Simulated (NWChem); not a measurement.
Molecule: aniline (C6H7N); SMILES c1ccc(cc1)N

```xyz
14

N     -0.0559     2.3254     0.0000
C     -0.0067     0.9451     0.0000
C     -0.0058     0.2224     1.2062
C     -0.0051    -1.1687     1.2001
C     -0.0047    -1.8795     0.0000
C     -0.0051    -1.1687    -1.2001
C     -0.0058     0.2224    -1.2062
H      0.2543     2.7874    -0.8444
H      0.2543     2.7874     0.8444
H     -0.0098     0.7649     2.1560
H     -0.0033    -1.7050     2.1528
H     -0.0032    -2.9714     0.0000
H     -0.0033    -1.7050    -2.1528
H     -0.0098     0.7649    -2.1560
```
Atoms are numbered in this order, from 1.

Computed with NWChem. Structure relaxed at the PBE0/def2-SVP level. GIAO values for the isolated, static molecule; σ is the absolute isotropic shielding, δ = σ(reference) − σ with the isolated reference molecule computed at the same levels (13C: tetramethylsilane, 1H: tetramethylsilane, 15N: ammonia).

```tsv
level	δ N1 (ppm)	δ C2 (ppm)	δ C3 (ppm)	δ C4 (ppm)	δ H8 (ppm)	δ H11 (ppm)	δ H12 (ppm)
LDA (Slater exchange, VWN5)/pcSseg-1	89.8	153.2	119.2	137.2	3.05	7.13	6.66
BHandHLYP/pcSseg-1	70.5	156.4	118.6	138.7	3.02	7.23	6.68
PBE0/pcSseg-1	75.9	151.6	116.6	135.2	3.03	7.21	6.70
```
